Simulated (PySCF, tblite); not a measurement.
# C₄H₁₂Si₂: a rotation path, then NMR shifts on frames, part 2 of 2

tblite 0.8.0 and PySCF 2.14.0. Atoms count from 0. Earlier steps stand in the parts before.

## (5) NMR shieldings: image 3, PBE0/pcSseg-1

The job: settings as JSON, then the geometry in Å.

```
{"job": {"kind": "nmr", "xc": "PBE0", "basis": "pcSseg-1", "pop": false}, "charge": 0, "multiplicity": 1}
C      2.997500    -0.459900    -0.548100
Si     1.640700     0.220800     0.595100
Si    -0.110500     1.117600    -0.631900
C     -1.676800     0.060100    -0.542000
C     -2.615500     0.193500     0.624500
C     -1.811100    -1.050900     0.462100
H      3.803400    -0.910200     0.023800
H      2.609400    -1.220900    -1.219700
H      3.427200     0.327600    -1.160400
H      1.249300    -0.901000     1.466900
H      2.263700     1.200400     1.499600
H      0.199900     1.245200    -2.066900
H     -0.477400     2.477000    -0.197100
H     -2.165100    -0.132800    -1.490900
H     -2.347800     0.874800     1.418800
H     -3.678600     0.145800     0.439800
H     -2.315400    -1.957200     0.159500
H     -1.001700    -1.223500     1.155200
```

Level: GIAO PBE0/pcSseg-1 NMR shielding, non-relativistic, gas phase.

Output:

```text
coarse grid: 15032 points
cycle   1  E = -738.0328482536  dE =  3.780e-01  |g| = 4.275e-01  |ddm| = 3.632e+00
cycle   2  E = -738.0134174396  dE =  1.943e-02  |g| = 5.083e-01  |ddm| = 7.789e-01
cycle   3  E = -738.0818604153  dE = -6.844e-02  |g| = 3.297e-02  |ddm| = 4.622e-01
cycle   4  E = -738.0820785526  dE = -2.181e-04  |g| = 1.509e-02  |ddm| = 4.494e-02
cycle   5  E = -738.0821288628  dE = -5.031e-05  |g| = 5.410e-03  |ddm| = 1.837e-02
cycle   6  E = -738.0821364462  dE = -7.583e-06  |g| = 5.616e-04  |ddm| = 5.592e-03
final grid: 133152 points
cycle   7  E = -738.1171886402  dE = -3.288e-05  |g| = 8.008e-03  |ddm| = 2.664e-02
cycle   8  E = -738.1171800220  dE =  8.618e-06  |g| = 9.872e-03  |ddm| = 1.484e-02
cycle   9  E = -738.1172051005  dE = -2.508e-05  |g| = 4.117e-04  |ddm| = 8.351e-03
cycle  10  E = -738.1172051291  dE = -2.856e-08  |g| = 1.773e-04  |ddm| = 5.726e-04
cycle  11  E = -738.1172051366  dE = -7.521e-09  |g| = 4.775e-05  |ddm| = 1.911e-04
cycle  12  E = -738.1172051371  dE = -5.314e-10  |g| = 9.722e-06  |ddm| = 5.741e-05
converged SCF energy = -738.1172051371

GIAO shielding tensors (ppm)
atom      isotropic    diamagn.    paramagn.     s11        s22        s33       span
  0 C      195.720     251.805     -56.085    190.192    196.337    200.631     10.438
  1 Si     436.364     881.298    -444.934    412.358    420.640    476.095     63.737
  2 Si     412.221     881.334    -469.113    369.180    399.177    468.307     99.126
  3 C      197.931     253.861     -55.930    169.278    187.986    236.529     67.252
  4 C      180.138     255.789     -75.651    149.986    176.854    213.575     63.589
  5 C      179.123     249.829     -70.705    147.400    175.041    214.928     67.527
  6 H       31.352      28.218       3.134     26.082     28.092     39.883     13.800
  7 H       31.579      31.686      -0.106     26.609     29.943     38.186     11.577
  8 H       31.627      29.509       2.118     26.778     29.061     39.041     12.263
  9 H       27.823      31.001      -3.177     23.644     27.903     31.924      8.280
 10 H       28.007      29.922      -1.915     24.033     26.255     33.731      9.698
 11 H       27.414      30.521      -3.107     23.745     25.904     32.594      8.849
 12 H       27.689      29.933      -2.244     23.218     26.555     33.295     10.078
 13 H       31.917      31.719       0.198     23.968     28.211     43.572     19.604
 14 H       31.660      32.302      -0.642     25.213     29.618     40.148     14.934
 15 H       30.924      30.406       0.518     24.887     26.315     41.569     16.682
 16 H       30.993      30.387       0.607     24.918     26.539     41.523     16.605
 17 H       31.188      32.377      -1.189     24.342     28.882     40.339     15.997
```

Run time: 38 s. Hardware: 1 thread of Arm Neoverse N1, shared host; peak memory 0.81 GiB.

Key values: δ C5 7.8, C4 6.8, C0 -8.8, C3 -11.0, H11 4.30, H12 4.03 ppm.

## (6) Nuclear shieldings: image 5, PBE0/pcSseg-1

The job: settings as JSON, then the geometry in Å.

```
{"job": {"kind": "nmr", "xc": "PBE0", "basis": "pcSseg-1", "pop": false}, "charge": 0, "multiplicity": 1}
C      3.090600    -0.386800    -0.715200
Si     1.750700     0.050300     0.560600
Si    -0.074400     1.052200    -0.458500
C     -1.595300    -0.071800    -0.464300
C     -2.801600     0.268200     0.364400
C     -1.946800    -0.892900     0.744600
H      3.938200    -0.876700    -0.245100
H      2.709000    -1.057700    -1.479900
H      3.461600     0.502300    -1.217300
H      1.413700    -1.200200     1.262000
H      2.377900     0.916700     1.573400
H      0.163700     1.402900    -1.869400
H     -0.467600     2.314600     0.190600
H     -1.818300    -0.549500    -1.412000
H     -2.761600     1.153800     0.981300
H     -3.782200     0.075000    -0.045400
H     -2.337800    -1.888900     0.591800
H     -1.328500    -0.805300     1.626800
```

Method: GIAO PBE0/pcSseg-1 NMR shielding, non-relativistic, gas phase.

Output:

```text
coarse grid: 15032 points
cycle   1  E = -738.0343810056  dE =  3.731e-01  |g| = 4.278e-01  |ddm| = 3.631e+00
cycle   2  E = -738.0145259866  dE =  1.986e-02  |g| = 5.103e-01  |ddm| = 7.834e-01
cycle   3  E = -738.0834956106  dE = -6.897e-02  |g| = 3.255e-02  |ddm| = 4.632e-01
cycle   4  E = -738.0837034504  dE = -2.078e-04  |g| = 1.514e-02  |ddm| = 4.315e-02
cycle   5  E = -738.0837541669  dE = -5.072e-05  |g| = 5.361e-03  |ddm| = 1.842e-02
cycle   6  E = -738.0837616156  dE = -7.449e-06  |g| = 5.323e-04  |ddm| = 5.421e-03
final grid: 133152 points
cycle   7  E = -738.1181390712  dE = -3.086e-05  |g| = 7.868e-03  |ddm| = 2.394e-02
cycle   8  E = -738.1181303826  dE =  8.689e-06  |g| = 9.797e-03  |ddm| = 1.483e-02
cycle   9  E = -738.1181550503  dE = -2.467e-05  |g| = 3.935e-04  |ddm| = 8.227e-03
cycle  10  E = -738.1181550751  dE = -2.480e-08  |g| = 1.828e-04  |ddm| = 5.250e-04
cycle  11  E = -738.1181550832  dE = -8.101e-09  |g| = 4.372e-05  |ddm| = 1.886e-04
cycle  12  E = -738.1181550836  dE = -4.411e-10  |g| = 9.442e-06  |ddm| = 5.627e-05
converged SCF energy = -738.1181550836

GIAO shielding tensors (ppm)
atom      isotropic    diamagn.    paramagn.     s11        s22        s33       span
  0 C      195.500     251.856     -56.356    189.834    196.552    200.114     10.279
  1 Si     430.895     881.552    -450.657    411.391    415.503    465.790     54.399
  2 Si     407.842     881.596    -473.754    360.117    395.315    468.094    107.978
  3 C      196.039     252.642     -56.603    167.680    187.342    233.096     65.416
  4 C      175.976     255.825     -79.849    144.082    173.712    210.134     66.052
  5 C      179.867     250.005     -70.138    148.499    175.750    215.352     66.853
  6 H       31.332      28.126       3.206     26.091     28.107     39.799     13.708
  7 H       31.548      31.666      -0.118     26.690     29.786     38.168     11.478
  8 H       31.620      29.669       1.950     26.818     29.098     38.944     12.126
  9 H       27.749      31.348      -3.599     23.727     27.467     32.054      8.328
 10 H       27.856      30.185      -2.329     24.019     26.236     33.314      9.295
 11 H       27.379      30.542      -3.163     23.661     26.033     32.443      8.782
 12 H       28.013      30.484      -2.471     23.437     27.373     33.230      9.792
 13 H       31.964      32.273      -0.309     24.385     28.414     43.092     18.707
 14 H       31.436      31.976      -0.540     25.161     29.200     39.948     14.788
 15 H       30.834      30.343       0.491     24.867     26.386     41.249     16.383
 16 H       30.971      30.497       0.474     25.165     26.491     41.257     16.092
 17 H       31.583      32.123      -0.540     25.905     29.059     39.785     13.880
```

It took 37 s on 1 thread of Arm Neoverse N1, shared host; peak memory 0.81 GiB.

This run: δ C4 10.9, C5 7.1, C0 -8.6, C3 -9.1, H11 4.34, H9 3.97 ppm.

## (7) Nuclear shieldings: image 8, PBE0/pcSseg-1

The job: settings as JSON, then the geometry in Å.

```
{"job": {"kind": "nmr", "xc": "PBE0", "basis": "pcSseg-1", "pop": false}, "charge": 0, "multiplicity": 1}
C      3.136700    -0.248100    -0.949000
Si     1.921600    -0.171300     0.511200
Si    -0.010600     0.935200    -0.122600
C     -1.465400    -0.262000    -0.219000
C     -2.875100     0.235900    -0.078100
C     -2.259000    -0.565700     1.019600
H      4.062500    -0.745400    -0.674300
H      2.709800    -0.790300    -1.788500
H      3.390700     0.748900    -1.299000
H      1.695400    -1.555100     0.959700
H      2.621300     0.492200     1.622500
H      0.085800     1.596500    -1.436300
H     -0.401600     1.996300     0.819500
H     -1.342300    -1.098600    -0.898300
H     -3.029100     1.291900     0.087000
H     -3.647400    -0.222200    -0.679200
H     -2.608400    -1.575600     1.179100
H     -1.993600    -0.055900     1.934200
```

Method: GIAO PBE0/pcSseg-1 NMR shielding, non-relativistic, gas phase.

Output:

```text
coarse grid: 15032 points
cycle   1  E = -738.0362366015  dE =  3.749e-01  |g| = 4.291e-01  |ddm| = 3.633e+00
cycle   2  E = -738.0157206373  dE =  2.052e-02  |g| = 5.141e-01  |ddm| = 7.939e-01
cycle   3  E = -738.0856625695  dE = -6.994e-02  |g| = 3.243e-02  |ddm| = 4.695e-01
cycle   4  E = -738.0858662838  dE = -2.037e-04  |g| = 1.516e-02  |ddm| = 4.283e-02
cycle   5  E = -738.0859173953  dE = -5.111e-05  |g| = 5.306e-03  |ddm| = 1.847e-02
cycle   6  E = -738.0859247170  dE = -7.322e-06  |g| = 5.679e-04  |ddm| = 5.415e-03
final grid: 133152 points
cycle   7  E = -738.1204631901  dE = -2.926e-05  |g| = 8.175e-03  |ddm| = 2.460e-02
cycle   8  E = -738.1204536869  dE =  9.503e-06  |g| = 1.018e-02  |ddm| = 1.530e-02
cycle   9  E = -738.1204803242  dE = -2.664e-05  |g| = 4.329e-04  |ddm| = 8.646e-03
cycle  10  E = -738.1204803582  dE = -3.400e-08  |g| = 1.746e-04  |ddm| = 5.708e-04
cycle  11  E = -738.1204803656  dE = -7.379e-09  |g| = 4.307e-05  |ddm| = 1.776e-04
cycle  12  E = -738.1204803660  dE = -4.372e-10  |g| = 9.725e-06  |ddm| = 5.791e-05
converged SCF energy = -738.1204803660

GIAO shielding tensors (ppm)
atom      isotropic    diamagn.    paramagn.     s11        s22        s33       span
  0 C      195.160     251.976     -56.815    189.167    196.328    199.987     10.820
  1 Si     430.667     881.442    -450.774    408.963    416.871    466.168     57.205
  2 Si     406.899     881.991    -475.092    368.814    385.676    466.206     97.392
  3 C      193.117     250.448     -57.331    167.059    186.497    225.795     58.736
  4 C      179.972     255.333     -75.362    150.517    176.296    213.102     62.586
  5 C      181.702     251.741     -70.039    152.255    177.125    215.724     63.469
  6 H       31.315      27.778       3.537     26.111     28.031     39.803     13.692
  7 H       31.522      31.583      -0.061     26.675     29.751     38.138     11.463
  8 H       31.622      29.952       1.670     26.855     29.226     38.783     11.928
  9 H       27.731      31.101      -3.370     23.979     26.909     32.306      8.327
 10 H       27.760      30.222      -2.463     23.943     26.156     33.180      9.238
 11 H       27.521      30.842      -3.321     23.471     26.368     32.724      9.252
 12 H       28.522      31.292      -2.770     24.598     27.690     33.277      8.679
 13 H       32.039      32.890      -0.850     24.613     29.165     42.339     17.726
 14 H       31.452      31.595      -0.143     25.109     28.952     40.295     15.187
 15 H       30.950      30.500       0.450     24.916     26.550     41.383     16.467
 16 H       31.034      30.634       0.399     25.402     26.345     41.353     15.951
 17 H       31.633      31.794      -0.161     25.781     28.971     40.146     14.365
```

Run time: 38 s. Hardware: 1 thread of Arm Neoverse N1, shared host; peak memory 0.81 GiB.

Key values: δ C4 7.0, C5 5.2, C3 -6.2, C0 -8.2, H11 4.20, H9 3.99 ppm.

## (8) Comparing the runs: NMR shifts

Shifts (ppm) of some atoms, chosen among heavy atoms and hydrogens apart, with basis size and wall time:

```tsv
frame	C5	C4	C3	H12	H17	Si2	Si1	functions	time
image 0	3.8	3.6	-8.7	4.29	0.03	-64.1	-90.3	176	38 s
image 1	5.1	2.9	-9.5	4.23	0.29	-64.7	-90.2	176	37 s
image 3	7.8	6.8	-11.0	4.03	0.53	-63.1	-87.2	176	38 s
image 5	7.1	10.9	-9.1	3.70	0.13	-58.7	-81.7	176	37 s
image 8	5.2	7.0	-6.2	3.20	0.08	-57.7	-81.5	176	38 s
```

## (9) Outcome

What follows sums up all 2 parts.

| quantity | value |
| --- | --- |
| barrier | 0.051 eV (1.2 kcal/mol) at image 3 |
| end to end (GFN2-xTB) | 0.020 eV |
| ¹³C shifts against TMS (PBE0/pcSseg-1, image 0) | 3.8, 3.6, -8.0, -8.7 ppm |
| ¹H shifts against TMS (PBE0/pcSseg-1, image 0) | 4.29, 4.21, 3.70, 3.61, 0.68, 0.66, 0.34, 0.09, 0.07, 0.03, 0.03, -0.11 ppm |
| ²⁹Si shifts against TMS (PBE0/pcSseg-1, image 0) | -64.1, -90.3 ppm |
| range of the shift of Si1 | -90.3 to -81.5 ppm |

In words: Along the band the dihedral turns by 118°, and the top (dihedral 83°) lies 1.2 kcal/mol above the start (GFN2-xTB, rough), so at room temperature this motion is fast. Ends this close can change order at a higher level. The top was not checked by a frequency run. Shifts at one fixed geometry are not the observed spectrum, which averages over the motion. In the first frame run (image 0): The widest tensor belongs to Si2: span 93 ppm, with a paramagnetic part of -468 ppm. Across the 5 runs the shift of Si1 moves most, between -90.3 (image 0) and -81.5 ppm (image 8).
